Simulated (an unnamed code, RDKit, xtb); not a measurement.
# C5H7B: ranking a sample of isomers

Which of a sample of isomers of C5H7B is the most stable in the gas at 298.15 K, and what are its properties? The sample is small against all isomers, and the most stable one of this formula need not be in it.

The funnel: GFN2-xTB relaxations, single points with a density functional, relaxations at r2SCAN-D4/def2-SVP, harmonic vibrations (at GFN2-xTB), and a last energy at a higher level. All values are calculated.

**1. Candidates**

Isomers were taken from a list of plausible structures; this is a sample, not all of them. That gives 10 candidates.

| label | SMILES | spin |
| --- | --- | --- |
| c138 | BC/C=C/C#C | singlet |
| c338 | B[C@H]1[C@]23C[C@]12C3 | singlet |
| c385 | BCC(=C)C#C | singlet |
| c505 | C#CBC1CC1 | singlet |
| c553 | B/C(C)=C/C#C | singlet |
| c560 | BCC=C=C=C | singlet |
| c728 | C#CC(=C)BC | singlet |
| c739 | BC1=CC/1=C/C | singlet |
| c814 | C#CBCC=C | singlet |
| c998 | BC(=C)C#CC | singlet |

Candidates are built by distance geometry, with a force field where one applies, in up to four conformers (letters a to d).

**2. Search with GFN2-xTB**

All 18 starts are relaxed the same way. One of them, c560d (taken from a list of plausible isomers, embedded by distance geometry and UFF), in full:

Input file start.xyz:

```xyz
13
c560d
C     -0.319623     0.121186    -0.784771
C      0.391070     0.182940     0.469795
C      0.273745     1.222939     1.324807
C      0.070727     2.231890     2.075784
C     -0.073276     3.262193     2.857345
B      0.305058     1.111943    -1.864201
H     -0.350970     1.960472    -2.376227
H      1.418353     0.989827    -2.201068
H     -0.178072    -0.933343    -1.174102
H     -1.393263     0.297211    -0.636248
H      0.983962    -0.580903     0.850868
H     -0.403098     4.193984     2.474781
H      0.131543     3.153167     3.956593
```

On the command line:

```bash
$ xtb start.xyz --gfn 2 --opt
```

The program printed, shortened:

```text
* xtb version 6.7.1
[...]
          :  # basis functions                  31          :
[...]
          :  # electrons                        30          :
[...]
          :  Hamiltonian                  GFN2-xTB          :
[...]
          :  net charge                          0          :
          :  unpaired electrons                  0          :
[...]
   *** convergence criteria satisfied after 13 iterations ***
[...]
   *** GEOMETRY OPTIMIZATION CONVERGED AFTER 33 ITERATIONS ***
[...]
   *** convergence criteria satisfied after 3 iterations ***
[...]
         ::                     SUMMARY                     ::
         :::::::::::::::::::::::::::::::::::::::::::::::::::::
         :: total energy             -15.382251149998 Eh    ::
         :: gradient norm              0.000794906201 Eh/a0 ::
         :: HOMO-LUMO gap              2.588648070344 eV    ::
         ::.................................................::
         :: SCC energy               -15.710385112535 Eh    ::
         :: -> isotropic ES            0.022612265625 Eh    ::
         :: -> anisotropic ES          0.003004921804 Eh    ::
         :: -> anisotropic XC          0.014448433989 Eh    ::
         :: -> dispersion             -0.007234039448 Eh    ::
         :: repulsion energy           0.328133962537 Eh    ::
         :: add. restraining           0.000000000000 Eh    ::
         :: total charge               0.000000000000 e     ::
         :::::::::::::::::::::::::::::::::::::::::::::::::::::
[...]
        15        2.0000           -0.3740133             -10.1774 (HOMO)
        16                         -0.2788822              -7.5888 (LUMO)
[...]
     #   Z          covCN         q      C6AA      α(0)
     1   6 C        3.732    -0.123    22.949     6.838
     2   6 C        3.434    -0.003    23.463     7.376
     3   6 C        1.969    -0.030    31.875     9.117
     4   6 C        1.963    -0.016    31.506     9.064
     5   6 C        2.834    -0.078    29.934     8.966
     6   5 B        3.327     0.229    17.800     7.035
     7   1 H        0.939    -0.101     5.589     3.696
     8   1 H        0.938    -0.107     5.791     3.762
     9   1 H        0.925     0.034     2.531     2.488
    10   1 H        0.925     0.037     2.494     2.470
    11   1 H        0.925     0.046     2.368     2.406
    12   1 H        0.926     0.057     2.229     2.335
    13   1 H        0.926     0.055     2.257     2.349
[...]
     #   Z sym  total        # sym  WBO       # sym  WBO       # sym  WBO
 ---------------------------------------------------------------------------
     1   6 C    3.957 --     2 C    0.989     9 H    0.975    10 H    0.973
                             6 B    0.929
     2   6 C    3.978 --     3 C    1.619     1 C    0.989    11 H    0.949
                             6 B    0.228     5 C    0.178
     3   6 C    3.979 --     4 C    2.095     2 C    1.619     6 B    0.129
     4   6 C    3.982 --     3 C    2.095     5 C    1.794
     5   6 C    3.988 --     4 C    1.794    13 H    0.953    12 H    0.953
                             2 C    0.178
     6   5 B    3.316 --     7 H    0.975     8 H    0.974     1 C    0.929
                             2 C    0.228     3 C    0.129
     7   1 H    0.990 --     6 B    0.975
     8   1 H    0.988 --     6 B    0.974
     9   1 H    0.996 --     1 C    0.975
[...]
molecular dipole:
                 x           y           z       tot (Debye)
 q only:       -0.059      -0.034       0.283
   full:       -0.010      -0.140       0.562       1.473
molecular quadrupole (traceless):
[...]
          | TOTAL ENERGY              -15.382251149998 Eh   |
          | GRADIENT NORM               0.000794906201 Eh/α |
          | HOMO-LUMO GAP               2.588648070344 eV   |
           -------------------------------------------------
[...]
```

**3. What the search left**

18 of the 18 relaxations converged; 3 ended on a minimum already found. 15 distinct structures remain:

| label | start | SMILES after | spin | energy (kcal/mol) |
| --- | --- | --- | --- | --- |
| c998a | drawn | BC(=C)C#CC | singlet | 0.0 |
| c505b | drawn | C#CBC1CC1 | singlet | 0.5 |
| c505a | drawn | C#CBC1CC1 | singlet | 0.9 |
| c553a | drawn | B/C(C)=C/C#C | singlet | 1.9 |
| c138a | drawn | BC/C=C/C#C | singlet | 5.9 |
| c385a | drawn | BCC(=C)C#C | singlet | 6.3 |
| c385b | drawn | BCC(=C)C#C | singlet | 6.3 |
| c728a | drawn | C#CC(=C)BC | singlet | 8.2 |
| c814b | drawn | C#CBCC=C | singlet | 8.7 |
| c728b | drawn | C#CC(=C)BC | singlet | 9.0 |
| c814a | drawn | C#CBCC=C | singlet | 9.2 |
| c560d | drawn | BCC=C=C=C | singlet | 11.0 |
| c560a | drawn | BCC=C=C=C | singlet | 12.0 |
| c739a | drawn | BC1=CC/1=C/C | singlet | 13.7 |
| c338a | drawn | B[C@H]1[C@]23C[C@]12C3 | singlet | 30.8 |

**4. Single points on the low minima**

A choice of the minima (the low ones first, few conformers of a pattern, up to a cap) and the lowest that fell apart get a single point at r2SCAN-D4/def2-SVP on the tight-binding geometry, and one at HF/STO-3G for comparison. The lowest singlets are also tried as triplets at the same geometry (label ending in t). The first, c998a:

Input file input.yaml:

```yaml
crystal:
  periodic: [false, false, false]
  atoms:
    - {symbol: C, position_ang: [-0.589947, 0.709317, 1.036628]}
    - {symbol: C, position_ang: [-1.856910, 1.110587, 1.252609]}
    - {symbol: C, position_ang: [-0.371942, -0.534212, 0.383485]}
    - {symbol: C, position_ang: [-0.154325, -1.585934, -0.158572]}
    - {symbol: C, position_ang: [0.104447, -2.846450, -0.817775]}
    - {symbol: B, position_ang: [0.636792, 1.553525, 1.469791]}
    - {symbol: H, position_ang: [0.465499, 2.580405, 2.002567]}
    - {symbol: H, position_ang: [1.721503, 1.168509, 1.263089]}
    - {symbol: H, position_ang: [-2.709364, 0.521379, 0.947474]}
    - {symbol: H, position_ang: [-2.069167, 2.047695, 1.739546]}
    - {symbol: H, position_ang: [0.917342, -2.732776, -1.535452]}
    - {symbol: H, position_ang: [-0.787060, -3.189977, -1.343259]}
    - {symbol: H, position_ang: [0.390362, -3.597973, -0.081253]}
basis:
  gaussian:
    orbitals: def2-SVP
hamiltonian:
  xc: r2scan
  dispersion: d4
scf:
  lower_state_search: off
```

On the command line:

```bash
$ dft run input.yaml --threads 2 --pin off --max-ram 4350MiB --events-out events.jsonl --progress --plain --runs-dir runs
```

The program printed, shortened:

```text
Warning: RAYON_NUM_THREADS=2 ignored (pool sized by the plan → 2); use --threads N
Functional definition: r2SCAN
  name "r2SCAN"
[...]
1350 factors; their error is unknown
[...]
mean field -5964.13053492 eV, -219.1777545254 hartree, gradient 7.6e-6 eV, S^2 0.000000; 0 other end points of the search recorded, 0 dependent functions left out
reference -5964.13054675 eV, -219.1777549600 hartree; 21, 21 occupied and 98, 98 virtual orbitals, 1350 factors
Total energy: -5964.19481278 eV, -219.1801166934 hartree
Checks for a lower state left out: stability, starts, cluster_reference, orbital_swaps, neighbouring_geometries, increment
```

Wall time 2.8 s (2 threads of Intel Xeon at 2.70GHz, shared host).

Relative energies in kcal/mol, each column from its lowest structure that stays in one piece:

| label | SMILES | spin | GFN2-xTB | HF/STO-3G | r2SCAN-D4/def2-SVP |
| --- | --- | --- | --- | --- | --- |
| c505b | C#CBC1CC1 | singlet | 0.5 | 0.2 | 0.0 |
| c505a | C#CBC1CC1 | singlet | 0.9 | 0.0 | 0.4 |
| c728a | C#CC(=C)BC | singlet | 8.2 | 9.3 | 1.7 |
| c814b | C#CBCC=C | singlet | 8.7 | 9.8 | 2.9 |
| c814a | C#CBCC=C | singlet | 9.2 | 9.9 | 3.1 |
| c728b | C#CC(=C)BC | singlet | 9.0 | 10.5 | 4.0 |
| c998a | BC(=C)C#CC | singlet | 0.0 | 12.6 | 8.7 |
| c553a | B/C(C)=C/C#C | singlet | 1.9 | 17.6 | 10.4 |
| c138a | BC/C=C/C#C | singlet | 5.9 | 27.8 | 13.9 |
| c560d | BCC=C=C=C | singlet | 11.0 | 46.1 | 15.8 |
| c385a | BCC(=C)C#C | singlet | 6.3 | 23.6 | 17.8 |
| c385b | BCC(=C)C#C | singlet | 6.3 | 23.6 | 18.0 |
| c560a | BCC=C=C=C | singlet | 12.0 | 40.5 | 18.9 |
| c739a | BC1=CC/1=C/C | singlet | 13.7 | 40.5 | 23.9 |
| c728at | C#CC(=C)BC | triplet | – | – | 67.1 |
| c505bt | C#CBC1CC1 | triplet | – | – | 88.2 |

**5. Relaxing the best candidates**

6 candidates are relaxed at r2SCAN-D4/def2-SVP (chosen among the lowest in one piece, one conformer a pattern). The first, c505b:

Input file input.yaml:

```yaml
crystal:
  periodic: [false, false, false]
  atoms:
    - {symbol: C, position_ang: [-0.446942, 2.138929, -1.588715]}
    - {symbol: C, position_ang: [-0.289420, 1.969125, -0.405434]}
    - {symbol: C, position_ang: [-0.147621, 0.300016, 1.625380]}
    - {symbol: C, position_ang: [-1.079015, -0.726636, 0.995400]}
    - {symbol: C, position_ang: [0.379792, -0.858975, 0.790204]}
    - {symbol: B, position_ang: [-0.092297, 1.739935, 1.069743]}
    - {symbol: H, position_ang: [-0.584506, 2.294094, -2.620357]}
    - {symbol: H, position_ang: [0.102741, 2.658156, 1.773811]}
    - {symbol: H, position_ang: [-0.009224, 0.164877, 2.693824]}
    - {symbol: H, position_ang: [-1.578143, -1.414388, 1.661955]}
    - {symbol: H, position_ang: [-1.684917, -0.402644, 0.162276]}
    - {symbol: H, position_ang: [0.913485, -1.640299, 1.311050]}
    - {symbol: H, position_ang: [0.782470, -0.626249, -0.184344]}
basis:
  gaussian: {orbitals: def2-SVP}
magnetization: {spin_polarized: false}
hamiltonian: {xc: {name: r2SCAN}, dispersion: d4}
scf: {lower_state_search: "off"}
relax: {f_tol: 0.006}
```

On the command line:

```bash
$ dft run input.yaml --threads 2 --pin off --max-ram 4350MiB --events-out events.jsonl --progress --plain --runs-dir runs
```

The program printed, shortened:

```text
Warning: RAYON_NUM_THREADS=2 ignored (pool sized by the plan → 2); use --threads N
[...]
[... 2 set-up lines as earlier in the session ...]
[...]
1350 factors; their error is unknown
[...]
mean field -5964.50308039 eV, -219.1914453189 hartree, gradient 6.7e-6 eV, S^2 0.000000; 0 other end points of the search recorded, 0 dependent functions left out
[...]
reference -5964.50309109 eV, -219.1914457121 hartree; 21, 21 occupied and 98, 98 virtual orbitals, 1350 factors
relax step   1: F+E_penalty+E_count = -5964.57151203 eV  Δ(F+E_penalty+E_count) = +0.000e0 eV  max|allowed force component| = 1.383e0 eV/Å  Δτ_max = 0.0000 Å  (18 SCF iters, accepted)
[...]
relax step   5: F+E_penalty+E_count = -5964.64972075 eV  Δ(F+E_penalty+E_count) = -2.687e-4 eV  max|allowed force component| = 1.095e-2 eV/Å  Δτ_max = 0.0056 Å  (23 SCF iters, accepted)
[...]
Atom 4 at     0.375220    -0.873097     0.787285 Å, force     0.001750     0.001776    -0.000599 eV/Å
Atom 5 at    -0.095926     1.720587     1.071746 Å, force    -0.000267    -0.000663    -0.001245 eV/Å
Atom 6 at    -0.581369     2.335107    -2.671180 Å, force     0.000043     0.000048     0.000243 eV/Å
Atom 7 at     0.095394     2.675771     1.790981 Å, force    -0.000419    -0.001601    -0.001333 eV/Å
Atom 8 at     0.000763     0.163359     2.722597 Å, force    -0.000135    -0.001714     0.001449 eV/Å
Atom 9 at    -1.576152    -1.429102     1.687116 Å, force     0.000411    -0.000050     0.001746 eV/Å
Atom 10 at    -1.695540    -0.396211     0.162003 Å, force    -0.001469    -0.000131    -0.001099 eV/Å
Atom 11 at     0.916863    -1.655344     1.327193 Å, force     0.000139    -0.000333     0.001724 eV/Å
Atom 12 at     0.783683    -0.621310    -0.196003 Å, force     0.001234    -0.000344    -0.001617 eV/Å
Dipole moment:    -0.036746    -0.245183    -0.100205 e Å
Checks for a lower state left out: stability, starts, cluster_reference, orbital_swaps, neighbouring_geometries, increment
```

Run time: 16 s. Hardware: 2 threads of Intel Xeon at 2.70GHz, shared host.

Energy change by step (eV): 0.0000, -0.0718, -0.0776, -0.0779, -0.0782, -0.0782.

After the run. Bond lengths: C1–C2 1.224 Å, C3–C4 1.539 Å, C3–C5 1.539 Å, C4–C5 1.475 Å, C2–B6 1.524 Å, C3–B6 1.538 Å, C1–H7 1.076 Å, B6–H8 1.211 Å, C3–H9 1.095 Å, C4–H10 1.094 Å, C4–H11 1.094 Å, C5–H12 1.094 Å, C5–H13 1.094 Å. Some angles: C1–C2–B6 179.5°, C3–C4–C5 61.4°, C4–C3–C5 57.3°, C4–C3–B6 119.1°, C5–C3–B6 119.1°, C3–C5–C4 61.4°, C2–B6–C3 120.7°, C2–C1–H7 179.2°, C3–C4–H10 115.7°, C3–C4–H11 116.9°.

**6. The relaxed candidates**

| label | spin | r2SCAN-D4/def2-SVP (kcal/mol) | r2SCAN-D4/def2-SVP, relaxed (kcal/mol) | time | note |
| --- | --- | --- | --- | --- | --- |
| c505b | singlet | 0.0 | 0.0 | 16 s |  |
| c728a | singlet | 1.7 | 0.9 | 1.7 min |  |
| c814b | singlet | 2.9 | 2.3 | 46 s |  |
| c998a | singlet | 8.7 | 8.0 | 20 s |  |
| c553a | singlet | 10.4 | 9.2 | 1.7 min |  |
| c138a | singlet | 13.9 | 12.8 | 32 s | rearranged to [CH][C][CH][CH]1[BH2][CH2]1 ‡ |

‡ marks the bonded skeleton alone, with all bonds drawn single: no Lewis structure was assigned that passes a check against the bond lengths.

c505b: Bond lengths: C1–C2 1.224 Å, C3–C4 1.539 Å, C3–C5 1.539 Å, C4–C5 1.475 Å, C2–B6 1.524 Å, C3–B6 1.538 Å, C1–H7 1.076 Å, B6–H8 1.211 Å, C3–H9 1.095 Å, C4–H10 1.094 Å, C4–H11 1.094 Å, C5–H12 1.094 Å, C5–H13 1.094 Å. Some angles: C1–C2–B6 179.5°, C3–C4–C5 61.4°, C4–C3–C5 57.3°, C4–C3–B6 119.1°, C5–C3–B6 119.1°, C3–C5–C4 61.4°, C2–B6–C3 120.7°, C2–C1–H7 179.2°, C3–C4–H10 115.7°, C3–C4–H11 116.9°.

c728a: Bond lengths: C1–C2 1.219 Å, C2–C3 1.428 Å, C3–C4 1.360 Å, C3–B6 1.570 Å, C5–B6 1.555 Å, C1–H7 1.074 Å, C4–H8 1.096 Å, C4–H9 1.094 Å, B6–H10 1.214 Å, C5–H11 1.101 Å, C5–H12 1.110 Å, C5–H13 1.101 Å. Some angles: C1–C2–C3 176.8°, C2–C3–C4 121.0°, C2–C3–B6 120.0°, C4–C3–B6 119.0°, C3–B6–C5 123.6°, C2–C1–H7 178.9°, C3–C4–H8 122.4°, C3–C4–H9 119.9°, C3–B6–H10 115.7°, C5–B6–H10 120.6°.

c814b: Bond lengths: C1–C2 1.224 Å, C3–C4 1.495 Å, C4–C5 1.338 Å, C2–B6 1.517 Å, C3–B6 1.569 Å, C1–H7 1.076 Å, B6–H8 1.211 Å, C3–H9 1.118 Å, C3–H10 1.104 Å, C4–H11 1.099 Å, C5–H12 1.096 Å, C5–H13 1.094 Å. Some angles: C1–C2–B6 179.7°, C3–C4–C5 125.1°, C4–C3–B6 118.2°, C2–B6–C3 122.7°, C2–C1–H7 179.7°, C3–C4–H11 115.9°, C5–C4–H11 119.0°, C4–C3–H9 109.9°, C4–C3–H10 112.2°, B6–C3–H9 99.8°.

c998a: Bond lengths: C1–C2 1.364 Å, C1–C3 1.428 Å, C3–C4 1.221 Å, C4–C5 1.452 Å, C1–B6 1.556 Å, B6–H7 1.209 Å, B6–H8 1.206 Å, C2–H9 1.096 Å, C2–H10 1.094 Å, C5–H11 1.102 Å, C5–H12 1.102 Å, C5–H13 1.103 Å. Some angles: C2–C1–C3 121.4°, C2–C1–B6 118.2°, C3–C1–B6 120.4°, C1–C3–C4 177.3°, C3–C4–C5 179.7°, C1–C2–H9 122.3°, C1–C2–H10 120.0°, C4–C5–H11 111.3°, C4–C5–H12 111.6°, C4–C5–H13 111.0°.

**7. Harmonic analysis of the finalists**

The lowest few in one piece go on as finalists (c138a drops out). In this search the thermal terms come from GFN2-xTB at its own nearest minimum. The first, c505b:

Input file start.xyz:

```xyz
13
c505b
C     -0.445641     2.155092    -1.619461
C     -0.289200     1.967490    -0.419715
C     -0.143041     0.294694     1.644998
C     -1.078649    -0.741095     0.997232
C      0.375220    -0.873097     0.787285
B     -0.095926     1.720587     1.071746
H     -0.581369     2.335107    -2.671180
H      0.095394     2.675771     1.790981
H      0.000763     0.163359     2.722597
H     -1.576152    -1.429102     1.687116
H     -1.695540    -0.396211     0.162003
H      0.916863    -1.655344     1.327193
H      0.783683    -0.621310    -0.196003
```

On the command line:

```bash
$ xtb start.xyz --gfn 2 --ohess tight
```

The program printed, shortened:

```text
* xtb version 6.7.1
[...]
          :  # basis functions                  31          :
[...]
          :  # electrons                        30          :
[...]
          :  Hamiltonian                  GFN2-xTB          :
[...]
          :  net charge                          0          :
          :  unpaired electrons                  0          :
[...]
   *** convergence criteria satisfied after 12 iterations ***
[...]
   *** GEOMETRY OPTIMIZATION CONVERGED AFTER 8 ITERATIONS ***
[...]
   *** convergence criteria satisfied after 3 iterations ***
[...]
         ::                     SUMMARY                     ::
         :::::::::::::::::::::::::::::::::::::::::::::::::::::
         :: total energy             -15.398885199796 Eh    ::
         :: gradient norm              0.000116136135 Eh/a0 ::
         :: HOMO-LUMO gap              3.648128842927 eV    ::
         ::.................................................::
         :: SCC energy               -15.712166280009 Eh    ::
         :: -> isotropic ES            0.021112437092 Eh    ::
         :: -> anisotropic ES          0.003045590054 Eh    ::
         :: -> anisotropic XC          0.014456779386 Eh    ::
         :: -> dispersion             -0.007213016944 Eh    ::
         :: repulsion energy           0.313281080214 Eh    ::
         :: add. restraining           0.000000000000 Eh    ::
         :: total charge               0.000000000000 e     ::
         :::::::::::::::::::::::::::::::::::::::::::::::::::::
[...]
        15        2.0000           -0.3940726             -10.7233 (HOMO)
        16                         -0.2600065              -7.0751 (LUMO)
[...]
molecular dipole:
                 x           y           z       tot (Debye)
 q only:       -0.017      -0.206       0.011
   full:       -0.044      -0.336      -0.091       0.893
molecular quadrupole (traceless):
[...]
          | TOTAL ENERGY              -15.398885199788 Eh   |
          | TOTAL ENTHALPY            -15.289536134827 Eh   |
          | TOTAL FREE ENERGY         -15.327778860935 Eh   |
          | GRADIENT NORM               0.000116097161 Eh/α |
[...]
```

**8. Zero-point energy and free-energy terms**

As xtb prints them, at 298.15 K, with its own treatment of low modes:

| label | SMILES | spin | lowest mode (cm⁻¹) | zero-point (kcal/mol) | G − E (kcal/mol) |
| --- | --- | --- | --- | --- | --- |
| c505b | C#CBC1CC1 | singlet | 83 | 63.7 | 44.6 |
| c728a | C#CC(=C)BC | singlet | 43 | 61.7 | 41.6 |
| c814b | C#CBCC=C | singlet | 37 | 62.1 | 42.3 |
| c998a | BC(=C)C#CC | singlet | 8i | 61.3 | 40.9 |
| c553a | B/C(C)=C/C#C | singlet | 89 | 61.4 | 41.8 |

c998a keeps an imaginary mode, a small one that points to a nearly free motion; the harmonic terms are rough for it.

**9. The final energy**

Each finalist gets a single point at CCSD(T)/def2-SVP + MP2/def2-TZVPP - MP2/def2-SVP.

c505b, CCSD(T)/def2-SVP:

Input file input.yaml:

```yaml
crystal:
  periodic: [false, false, false]
  atoms:
    - {symbol: C, position_ang: [-0.445641, 2.155092, -1.619461]}
    - {symbol: C, position_ang: [-0.289200, 1.967490, -0.419715]}
    - {symbol: C, position_ang: [-0.143041, 0.294694, 1.644998]}
    - {symbol: C, position_ang: [-1.078649, -0.741095, 0.997232]}
    - {symbol: C, position_ang: [0.375220, -0.873097, 0.787285]}
    - {symbol: B, position_ang: [-0.095926, 1.720587, 1.071746]}
    - {symbol: H, position_ang: [-0.581369, 2.335107, -2.671180]}
    - {symbol: H, position_ang: [0.095394, 2.675771, 1.790981]}
    - {symbol: H, position_ang: [0.000763, 0.163359, 2.722597]}
    - {symbol: H, position_ang: [-1.576152, -1.429102, 1.687116]}
    - {symbol: H, position_ang: [-1.695540, -0.396211, 0.162003]}
    - {symbol: H, position_ang: [0.916863, -1.655344, 1.327193]}
    - {symbol: H, position_ang: [0.783683, -0.621310, -0.196003]}
basis:
  gaussian: {orbitals: def2-SVP}
correlation: {method: ccsd_t, frozen_orbitals: {B: 1, H: 0, C: 1}}
```

On the command line:

```bash
$ dft run input.yaml --threads 2 --pin off --max-ram 4350MiB --events-out events.jsonl --progress --plain --runs-dir runs
```

The program printed, shortened:

```text
Warning: RAYON_NUM_THREADS=2 ignored (pool sized by the plan → 2); use --threads N
Functional definition: HF
  name "HF"
[...]
1236 factors; integrals over basis functions are off by at most 1.3e-3 eV
[...]
mean field -5928.02554834 eV, -217.8509207414 hartree, gradient 8.8e-6 eV, S^2 0.000000; 0 other end points of the search recorded, 0 dependent functions left out
6 core orbitals not correlated: weight in the atoms' cores, before any rotation towards them, 1.000 or more for the frozen orbitals, at most 0.000 for the correlated occupied ones
reference -5928.02554834 eV, -217.8509207414 hartree; 15, 15 occupied and 98, 98 virtual orbitals, 1236 factors
second order -20.25233268 eV of doubles, -0.00000000 eV of singles
cycle   1  -20.92401298 eV  change   -6.7e-1 eV  update   1.1e-1
[...]
cycle  10  -21.67194200 eV  change    2.0e-5 eV  update   1.2e-5
perturbative correction -0.85124883 eV, -0.0312828175 hartree
Total energy: -5950.54873917 eV, -218.6786327376 hartree
```

It took 17 s on 2 threads of Intel Xeon at 2.70GHz, shared host; peak memory 0.71 GiB.

(Part 1 of 2 ends here.)
